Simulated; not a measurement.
# Na2WAu3: a trial structure relaxed, part 3 of 4

The task: take a trial cell of Na2WAu3 to zero force and stress.

DFT PBE, scalar-relativistic, plane waves, PAW. The steps go on from the part before.

### 4 Coarse relaxation, continued

The end of the coarse run is made exact in the group found at a tolerance of 0.06 Å and reduced to its primitive cell.

File input.yaml:

```yaml
crystal:
  lattice:
    - [5.4724627868, 0.0, 0.0]
    - [-2.7362313934, 4.7392917946, 0.0]
    - [0.0, 0.0, 4.6615824121]
  atoms:
    - { symbol: Na, position: [0.3333333333, 0.6666666667, 0.0] }
    - { symbol: Na, position: [0.6666666667, 0.3333333333, 0.0] }
    - { symbol: W, position: [0.0, 0.0, 0.0] }
    - { symbol: Au, position: [0.5, 0.0, 0.5] }
    - { symbol: Au, position: [0.5, 0.5, 0.5] }
    - { symbol: Au, position: [0.0, 0.5, 0.5] }
basis:
  ecutwfc: 420
kpoints:
  mp_grid: { grid: [6, 6, 4] }
hamiltonian:
  xc: pbe
scf:
  occupations: { method: gaussian, width: 0.1 }
  lower_state_search: "off"
output:
  forces: true
  stress: true
  eigenvalues: true
relax:
  adjacent_minimum: "off"
  f_tol: 0.04
  max_steps: 70
  cell: { stress_tol: 0.4 }
```

Run with:

```bash
> dft run input.yaml --threads 1 --pin off --max-ram 2048MiB --backend cpu --events-out ev --progress --plain --runs-dir out
```

Standard output:

```text
Warning: RAYON_NUM_THREADS=1 ignored (pool sized by the plan → 1); use --threads N
Engine: dft, aarch64-unknown-linux-gnu
Pseudopotentials: kind: paw
Pseudopotential: Na, paw, valence charge 9, recommended cutoff 420 eV (normal), Na.paw
Pseudopotential: W, paw, valence charge 14, recommended cutoff 420 eV (normal), W.paw
Pseudopotential: Au, paw, valence charge 19, recommended cutoff 420 eV (normal), Au.paw
Functional definition: PBE
  parameter kappa = 0.804
  parameter beta = 0.06672455060314922
  exchange = pbe_x(kappa = kappa, mu = beta*pi^2/3)
  correlation = pbe_c(beta = beta)
Crystal: 6 atoms, lattice volume = 120.901 Å³
Basis set: ecut = 420 eV, 2337 PW (Γ), exchange–correlation on 80×80×64 points (8 copies of the dense FFT grid, shifted against one another)
Bands: 54, of which v1, the nominal top of the filled ones, is band 45 counted from 1 (44 counted from 0)
Symmetry: 24 space group operations
Space group: P6/mmm (ITA 191), of the structure as read, at distance tolerance 4.9e-5 Å
k-points: 21 of 144
Non-local potential: Na, projectors of the file, l = 0: 3, l = 1: 2, l = 2: 1
Non-local potential: W, projectors of the file, l = 0: 3, l = 1: 2, l = 2: 2, l = 3: 1
Non-local potential: Au, projectors of the file, l = 0: 3, l = 1: 2, l = 2: 2, l = 3: 1
PAW form: soft (Blöchl's): semilocal exchange-correlation on the pseudo side does not see the compensation charge
PAW one-centre angular grid: Na, 110 points (default); XC on 64 Gauss nodes
PAW one-centre angular grid: W, 590 points (default); XC on 64 Gauss nodes
PAW one-centre angular grid: Au, 590 points (default); XC on 64 Gauss nodes
Initial density: superposition of atomic densities (neutral atoms: chi_scale 0, normalization atom), corrected by the library's trained network
Initial wavefunctions: pseudopotential atomic-orbital guess
Functional: x = pbe(κ = 0.804, μ = 0.2195149727645171), c = pbe(β = 0.06672455060314922)
SCF iter   1: F=—  HF=-52799.658760 eV  |F-HF|=—  |Δ(HF+E_count)|=         —  Δρ=3.46e-3  dr2=2.42e-2  ethr=1.77e-3  ⟨swp⟩=6.0  Hψ=3801  notcnv=0  defer=10
preconditioner: auto → Kerker (q_TF=auto, 2.592 Å⁻¹)  [metal: Δε(μ)=0.017 eV  Ē_g=11.329 eV  σ=0.100 eV  W_gap=0.10  n_scr=26 (ndim 8)  ℏωp=24.6 eV  f_vac=0.000  D(μ)=9.36/eV (n_scr^D=94)]
SCF iter   2: F=—  HF=-52799.660224 eV  |F-HF|=—  |Δ(HF+E_count)|=   1.46e-3  Δρ=1.90e-3  dr2=8.69e-3  ethr=2.72e-5  ⟨swp⟩=2.0  Hψ=1541  notcnv=0  defer=10
SCF iter   3: F=—  HF=-52799.659197 eV  |F-HF|=—  |Δ(HF+E_count)|=   1.03e-3  Δρ=3.89e-4  dr2=3.32e-4  ethr=9.76e-6  ⟨swp⟩=1.8  Hψ=1132  notcnv=0  defer=10
SCF iter   4: F=—  HF=-52799.659165 eV  |F-HF|=—  |Δ(HF+E_count)|=   3.12e-5  Δρ=1.75e-4  dr2=5.97e-5  ethr=3.72e-7  ⟨swp⟩=2.0  Hψ=1365  notcnv=0  defer=10
SCF iter   5: F=—  HF=-52799.659182 eV  |F-HF|=—  |Δ(HF+E_count)|=   1.69e-5  Δρ=8.05e-5  dr2=1.77e-5  ethr=6.71e-8  ⟨swp⟩=2.0  Hψ=1215  notcnv=0  defer=10
SCF iter   6: F=—  HF=-52799.659178 eV  |F-HF|=—  |Δ(HF+E_count)|=   4.08e-6  Δρ=3.53e-5  dr2=2.00e-6  ethr=1.99e-8  ⟨swp⟩=2.0  Hψ=1387  notcnv=0  defer=10
SCF iter   7: F=—  HF=-52799.659178 eV  |F-HF|=—  |Δ(HF+E_count)|=   4.58e-7  Δρ=1.15e-5  dr2=2.50e-7  ethr=2.24e-9  ⟨swp⟩=2.0  Hψ=1513  notcnv=0  defer=10
SCF iter   8: F=-52799.659178 eV  HF=-52799.659178 eV  |F-HF|=2.32e-9  |Δ(HF+E_count)|=   1.27e-8  Δρ=2.69e-6  dr2=8.99e-9  ethr=1.12e-10  ⟨swp⟩=8.7  Hψ=4114  notcnv=0
SCF 1 converged in 8 iterations: F = -52799.659178 eV  dr2 = 8.99e-9
relax step   1: F+E_penalty+E_count = -52799.65917775 eV  Δ(F+E_penalty+E_count) = +0.000e0 eV  max|allowed force component| = 2.313e-18 eV/Å  Δτ_max = 0.0000 Å  P = +0.102 GPa  Ω = 120.901 Å³  (8 SCF iters, dr2 threshold 1.00e-7 eV, accepted)
Crystal: 6 atoms, lattice volume = 121.149 Å³
Basis set: ecut = 420 eV, 2325 PW (Γ), exchange–correlation on 80×80×64 points (8 copies of the dense FFT grid, shifted against one another)
Initial density: handed on by an earlier stage of this run
Initial wavefunctions: those handed on with the density
iter 1 solved again at ethr=8.79e-6 eV; its pass at ethr=3.10e-3 eV (dr2=7.82e-3 eV) is discarded
SCF iter   1: F=—  HF=-52799.667308 eV  |F-HF|=—  |Δ(HF+E_count)|=         —  Δρ=1.74e-3  dr2=7.53e-3  ethr=8.79e-6  ⟨swp⟩=1.7  Hψ=4718  notcnv=0
preconditioner: auto → Kerker (q_TF=auto, 2.592 Å⁻¹)  [metal: Δε(μ)=0.022 eV  Ē_g=11.284 eV  σ=0.100 eV  W_gap=0.12  n_scr=26 (ndim 8)  ℏωp=24.6 eV  f_vac=0.000  D(μ)=9.41/eV (n_scr^D=118)]
SCF iter   2: F=—  HF=-52799.666565 eV  |F-HF|=—  |Δ(HF+E_count)|=   7.44e-4  Δρ=7.84e-4  dr2=1.99e-3  ethr=8.46e-6  ⟨swp⟩=1.0  Hψ=1134  notcnv=0
SCF iter   3: F=—  HF=-52799.666294 eV  |F-HF|=—  |Δ(HF+E_count)|=   2.71e-4  Δρ=2.23e-4  dr2=2.07e-4  ethr=2.24e-6  ⟨swp⟩=1.1  Hψ=1136  notcnv=0
SCF iter   4: F=—  HF=-52799.666291 eV  |F-HF|=—  |Δ(HF+E_count)|=   2.50e-6  Δρ=8.61e-5  dr2=1.32e-5  ethr=2.33e-7  ⟨swp⟩=1.6  Hψ=1150  notcnv=0
SCF iter   5: F=—  HF=-52799.666288 eV  |F-HF|=—  |Δ(HF+E_count)|=   3.34e-6  Δρ=2.56e-5  dr2=2.00e-6  ethr=1.48e-8  ⟨swp⟩=2.0  Hψ=1358  notcnv=0
SCF iter   6: F=-52799.666288 eV  HF=-52799.666288 eV  |F-HF|=1.56e-7  |Δ(HF+E_count)|=   3.72e-7  Δρ=9.08e-6  dr2=2.47e-7  ethr=6.74e-10  ⟨swp⟩=5.5  Hψ=4119  notcnv=0
SCF 2 converged in 6 iterations: F = -52799.666288 eV  dr2 = 2.47e-7
relax step   2: F+E_penalty+E_count = -52799.66628750 eV  Δ(F+E_penalty+E_count) = -7.110e-3 eV  max|allowed force component| = 9.252e-18 eV/Å  Δτ_max = 0.0000 Å  P = -0.403 GPa  Ω = 121.149 Å³  energy of the carried Pulay correction = -6.688e-5 eV  (6 SCF iters, dr2 threshold 6.00e-7 eV, accepted)
Crystal: 6 atoms, lattice volume = 120.321 Å³
iter 1 solved again at ethr=3.44e-6 eV; its pass at ethr=3.10e-3 eV (dr2=3.06e-3 eV) is discarded
SCF iter   1: F=—  HF=-52799.667952 eV  |F-HF|=—  |Δ(HF+E_count)|=         —  Δρ=1.08e-3  dr2=3.65e-3  ethr=3.44e-6  ⟨swp⟩=2.1  Hψ=4329  notcnv=0
preconditioner: auto → Kerker (q_TF=auto, 2.595 Å⁻¹)  [metal: Δε(μ)=0.015 eV  Ē_g=11.306 eV  σ=0.100 eV  W_gap=0.08  n_scr=26 (ndim 8)  ℏωp=24.6 eV  f_vac=0.000  D(μ)=9.26/eV (n_scr^D=94)]
SCF iter   2: F=—  HF=-52799.667540 eV  |F-HF|=—  |Δ(HF+E_count)|=   4.12e-4  Δρ=5.22e-4  dr2=1.04e-3  ethr=3.44e-6  ⟨swp⟩=1.0  Hψ=1134  notcnv=0
SCF iter   3: F=—  HF=-52799.667353 eV  |F-HF|=—  |Δ(HF+E_count)|=   1.87e-4  Δρ=1.57e-4  dr2=9.84e-5  ethr=1.17e-6  ⟨swp⟩=1.2  Hψ=1148  notcnv=0
SCF iter   4: F=—  HF=-52799.667340 eV  |F-HF|=—  |Δ(HF+E_count)|=   1.28e-5  Δρ=8.89e-5  dr2=1.67e-5  ethr=1.11e-7  ⟨swp⟩=2.0  Hψ=1307  notcnv=0
SCF iter   5: F=—  HF=-52799.667335 eV  |F-HF|=—  |Δ(HF+E_count)|=   5.10e-6  Δρ=3.11e-5  dr2=2.82e-6  ethr=1.87e-8  ⟨swp⟩=2.0  Hψ=1341  notcnv=0
SCF iter   6: F=-52799.667334 eV  HF=-52799.667334 eV  |F-HF|=1.07e-7  |Δ(HF+E_count)|=   6.99e-7  Δρ=1.04e-5  dr2=1.87e-7  ethr=5.80e-10  ⟨swp⟩=5.7  Hψ=4219  notcnv=0
SCF 3 converged in 6 iterations: F = -52799.667334 eV  dr2 = 1.87e-7
relax step   3: F+E_penalty+E_count = -52799.66733436 eV  Δ(F+E_penalty+E_count) = -1.047e-3 eV  max|allowed force component| = 2.120e-18 eV/Å  Δτ_max = 0.0000 Å  P = +0.060 GPa  Ω = 120.321 Å³  energy of the carried Pulay correction = +1.134e-4 eV  (6 SCF iters, dr2 threshold 5.17e-7 eV, accepted)
Initial wavefunctions: pseudopotential atomic-orbital guess (no wavefunctions were taken with the density)
iter 1 solved again at ethr=7.44e-8 eV; its pass at ethr=3.10e-3 eV (dr2=6.62e-5 eV) is discarded
SCF iter   1: F=—  HF=-52799.666916 eV  |F-HF|=—  |Δ(HF+E_count)|=         —  Δρ=1.81e-4  dr2=1.08e-6  ethr=7.44e-8  ⟨swp⟩=3.3  Hψ=6431  notcnv=0
preconditioner: auto → Kerker (q_TF=auto, 2.595 Å⁻¹)  [metal: Δε(μ)=0.018 eV  Ē_g=11.310 eV  σ=0.100 eV  W_gap=0.10  n_scr=26 (ndim 8)  ℏωp=24.6 eV  f_vac=0.000  D(μ)=9.30/eV (n_scr^D=94)]
SCF iter   2: F=—  HF=-52799.667158 eV  |F-HF|=—  |Δ(HF+E_count)|=   2.42e-4  Δρ=9.18e-5  dr2=3.22e-7  ethr=1.22e-9  ⟨swp⟩=2.0  Hψ=1800  notcnv=0
SCF iter   3: F=—  HF=-52799.667226 eV  |F-HF|=—  |Δ(HF+E_count)|=   6.83e-5  Δρ=2.64e-6  dr2=2.37e-8  ethr=3.62e-10  ⟨swp⟩=2.0  Hψ=1683  notcnv=0
SCF iter   4: F=—  HF=-52799.667226 eV  |F-HF|=—  |Δ(HF+E_count)|=   7.46e-9  Δρ=1.63e-6  dr2=7.45e-9  ethr=2.66e-11  ⟨swp⟩=2.0  Hψ=1457  notcnv=0
iter 5 did not close the SCF: its close was put off for the readings that it lacked (scf_convergence_deferred on its scf_iter line)
SCF iter   5: F=-52799.667226 eV  HF=-52799.667226 eV  |F-HF|=1.09e-10  |Δ(HF+E_count)|=   1.83e-9  Δρ=7.65e-7  dr2=4.76e-10  ethr=8.37e-12  ⟨swp⟩=2.0  Hψ=1526  notcnv=0
SCF iter   6: F=-52799.667226 eV  HF=-52799.667226 eV  |F-HF|=1.46e-11  |Δ(HF+E_count)|=  4.37e-11  Δρ=2.52e-7  dr2=9.15e-11  ethr=1.00e-12  ⟨swp⟩=2.0  Hψ=3229  notcnv=0
SCF 4 converged in 6 iterations: F = -52799.667226 eV  dr2 = 9.15e-11
relax step   4: F+E_penalty+E_count = -52799.66722640 eV  Δ(F+E_penalty+E_count) = +1.080e-4 eV  max|allowed force component| = 1.156e-18 eV/Å  Δτ_max = 0.0000 Å  P = +0.059 GPa  Ω = 120.321 Å³  stress off target by 8.38e-2 GPa  SCF on the basis re-selected at this cell (its energy is not comparable with the rows above)  (6 SCF iters)
basis re-selected at this cell: Δ(F+E_penalty+E_count) = +1.080e-4 eV, ΔP = -0.001 GPa vs the last step (what re-selecting the basis moved, of the pressure what is left beyond the Pulay correction that the steps carried, after the strain that the cell walked since its last selection, with what the two solves' SCF thresholds leave and, on support functions, any second-order correction that the steps lacked; it is no measure of the basis error at this ecutwfc). This SCF's stress stands 8.38e-2 GPa from its target on what of the cell is left free (relax.cell.stress_tol is 4.00e-1 GPa) and its largest allowed force component is 1.16e-18 eV/Å (relax.f_tol is 4.00e-2 eV/Å): within both
SCF converged after 6 iterations
Free energy (F): -52799.667226 eV
Harris-Foulkes:  -52799.667226 eV  (|F-HF|=1.46e-11)
Internal energy: -52799.620725 eV  (E = F + TS)
E sigma→0 (E₀):  -52799.643976 eV
Entropy (-TS):   -0.046501 eV (-7.750 meV/atom)
Fermi energy:    12.526328 eV
--- Per-component energies (eV) ---
  E_band       = -1547.036741
  E_kinetic    = 2499.587144
  E_local      = -10558.026566  (includes V_loc(G=0)·N_el)
  E_nonlocal   = 455.960345
  E_hartree    = 4250.681968
  E_xc         = -1023.641186
  E_vxc        = -1157.540588  (∫ρ·V_xc dr)
  E_paw        = -38208.203055  (= ΣΔE_a)
  E_vpaw       = -1288.385364  (= ΣTr[D̂ρ^β])
  E_aug_tail   = 0.004053  (compensation charges beyond the density's cutoff)
  E_ewald      = -10215.983429
  E_smearing   = -0.046501  (= −TS)
  E_closure    = 0.000000  (closes the sum)
  Σ components = -52799.667226   (vs F -52799.667226, Δ=0.00e0)
--- Forces (eV/Å), atoms counted from 1 ---
  atom   1  Na     0.00000000     0.00000000     0.00000000
  atom   2  Na     0.00000000    -0.00000000     0.00000000
  atom   3  W      0.00000000     0.00000000     0.00000000
  atom   4  Au     0.00000000     0.00000000     0.00000000
  atom   5  Au     0.00000000    -0.00000000     0.00000000
  atom   6  Au     0.00000000     0.00000000     0.00000000
  max |Σ_I F_I| component: 5.47e-29 eV/Å
--- Stress (GPa, compression-positive) ---
        0.046596      -0.000000       0.000000
       -0.000000       0.046596       0.000000
        0.000000       0.000000       0.083758
  P = ⅓ Tr σ = 0.0590 GPa (0.590 kbar)
--- Band table (eV; the first three rows and the last of 21) ---
  k-point 0: bands = ["-92.8522", "-92.8395", "-92.8395", "-61.7190", "-44.5247", "-44.3390", "-44.3390", "-44.2876", "-44.2603", "-44.2603", "-44.1945", "-44.1945", "-44.1493", "-38.7218", "-38.7119", "-26.0164", "-25.8345", "-25.8345", "-10.7029", "-10.7029", "-10.6926", "-10.6845", "-10.6289", "-10.6289", "4.5844", "6.5218", "6.7935", "6.7935", "7.1146", "7.6721", "7.9272", "7.9272", "8.6993", "8.6993", "9.6206", "9.7268", "9.7268", "9.7289", "9.7289", "11.3678", "12.3826", "12.5689", "12.5689", "12.9712", "13.1203", "13.1203", "13.5102", "13.5102", "13.8300", "14.2003", "16.2680", "16.2680", "19.2233", "19.2233"]
  k-point 1: bands = ["-92.8522", "-92.8395", "-92.8395", "-61.7189", "-44.5246", "-44.3390", "-44.3390", "-44.2879", "-44.2604", "-44.2604", "-44.1945", "-44.1945", "-44.1493", "-38.7212", "-38.7122", "-26.0172", "-25.8345", "-25.8345", "-10.7013", "-10.7006", "-10.7006", "-10.6803", "-10.6298", "-10.6298", "4.7526", "6.8058", "6.8058", "6.8297", "7.0014", "7.8304", "7.9279", "7.9279", "8.8980", "8.8980", "9.6058", "9.7343", "9.7343", "9.7485", "9.7485", "10.8820", "11.3680", "12.1297", "12.1297", "12.2929", "12.2929", "12.8719", "13.2639", "15.1218", "15.1218", "16.1743", "16.1743", "16.2260", "18.3504", "18.3504"]
  k-point 2: bands = ["-92.8522", "-92.8395", "-92.8395", "-61.7189", "-44.5245", "-44.3389", "-44.3389", "-44.2882", "-44.2604", "-44.2604", "-44.1945", "-44.1945", "-44.1493", "-38.7206", "-38.7124", "-26.0180", "-25.8344", "-25.8344", "-10.7099", "-10.6983", "-10.6983", "-10.6761", "-10.6306", "-10.6306", "4.9109", "6.8176", "6.8176", "6.8948", "7.3235", "7.9291", "7.9291", "8.5085", "8.8678", "9.1288", "9.1288", "9.5911", "9.7400", "9.7400", "9.7919", "9.7919", "11.3681", "11.7216", "11.7216", "11.9476", "11.9476", "12.9910", "13.5667", "16.0762", "16.0762", "17.0645", "17.3055", "17.3055", "17.3644", "17.3644"]
  k-point 20: bands = ["-92.8459", "-92.8459", "-92.8395", "-61.7189", "-44.4133", "-44.4133", "-44.2901", "-44.2743", "-44.2743", "-44.2605", "-44.2440", "-44.1913", "-44.1913", "-38.7165", "-38.7165", "-26.0179", "-25.8344", "-25.8344", "-10.7089", "-10.6928", "-10.6928", "-10.6644", "-10.6644", "-10.6212", "6.8924", "6.8924", "7.4337", "7.6910", "7.7265", "7.7265", "8.1853", "8.1853", "8.7789", "8.7789", "8.8402", "8.8402", "9.0123", "9.3128", "9.3799", "9.6567", "9.6567", "11.2636", "11.9040", "11.9743", "11.9743", "13.2014", "13.4459", "13.4459", "13.5743", "13.5743", "17.7961", "17.9769", "19.4997", "19.4997"]
--- Relaxed structure (3 steps of the walk, 3 accepted, 1 SCFs on fresh bases) ---
  F+E_penalty+E_count = -52799.66722640 eV   max|allowed force component| = 1.156e-18 eV/Å   (the final SCF, on the basis selected at the relaxed cell)
  cell:  # Å, volume = 120.3210 Å³
    - [5.499007168116661, 0.0, 0.0]
    - [-2.7495035840583304, 4.762279903181754, 0.0]
    - [0.0, 0.0, 4.594541558139698]
  atoms:
    - { symbol: Na, position: [0.33333333333333326, 0.6666666666666666, 0.0] }
    - { symbol: Na, position: [0.6666666666666667, 0.33333333333333326, 0.0] }
    - { symbol: W, position: [6.4346823147587925e-37, 3.696884143834209e-35, 0.0] }
    - { symbol: Au, position: [0.5, 2.511623578635454e-35, 0.49999999999999994] }
    - { symbol: Au, position: [0.5, 0.49999999999999994, 0.49999999999999994] }
    - { symbol: Au, position: [-2.7755575615628914e-17, 0.49999999999999994, 0.49999999999999994] }
```

It took 23 s on 1 thread of Arm Neoverse V2, shared host; peak memory 0.44 GiB.

Relaxation path:

| step | energy from step 1 (eV/cell) | largest force component (eV/Å) | pressure (GPa) | volume (Å³) |
| --- | --- | --- | --- | --- |
| 1 | 0.0000 | 0.0000 | 0.10 | 120.90 |
| 2 | -0.0071 | 0.0000 | -0.40 | 121.15 |
| 3 | -0.0082 | 0.0000 | 0.06 | 120.32 |
| 4 | -0.0080 | 0.0000 | 0.06 | 120.32 |

Step 1 is the start. Step 4 repeats the geometry before it on a plane-wave basis chosen anew for that cell, so its energy need not be comparable with the rows above.

|  | before | after | change |
| --- | --- | --- | --- |
| a (Å) | 5.472 | 5.499 | +0.5 % |
| b (Å) | 5.472 | 5.499 | +0.5 % |
| c (Å) | 4.662 | 4.595 | -1.4 % |
| volume (Å³/atom) | 20.15 | 20.05 | -0.5 % |
| shortest distance (Å) | 2.736 | 2.750 | +0.5 % |
| space group (0.01 Å) | P6/mmm | P6/mmm | same |

The run keeps the 24 symmetry operations of the start, so it could not have lowered the symmetry.

(Continued in part 4 of 4.)
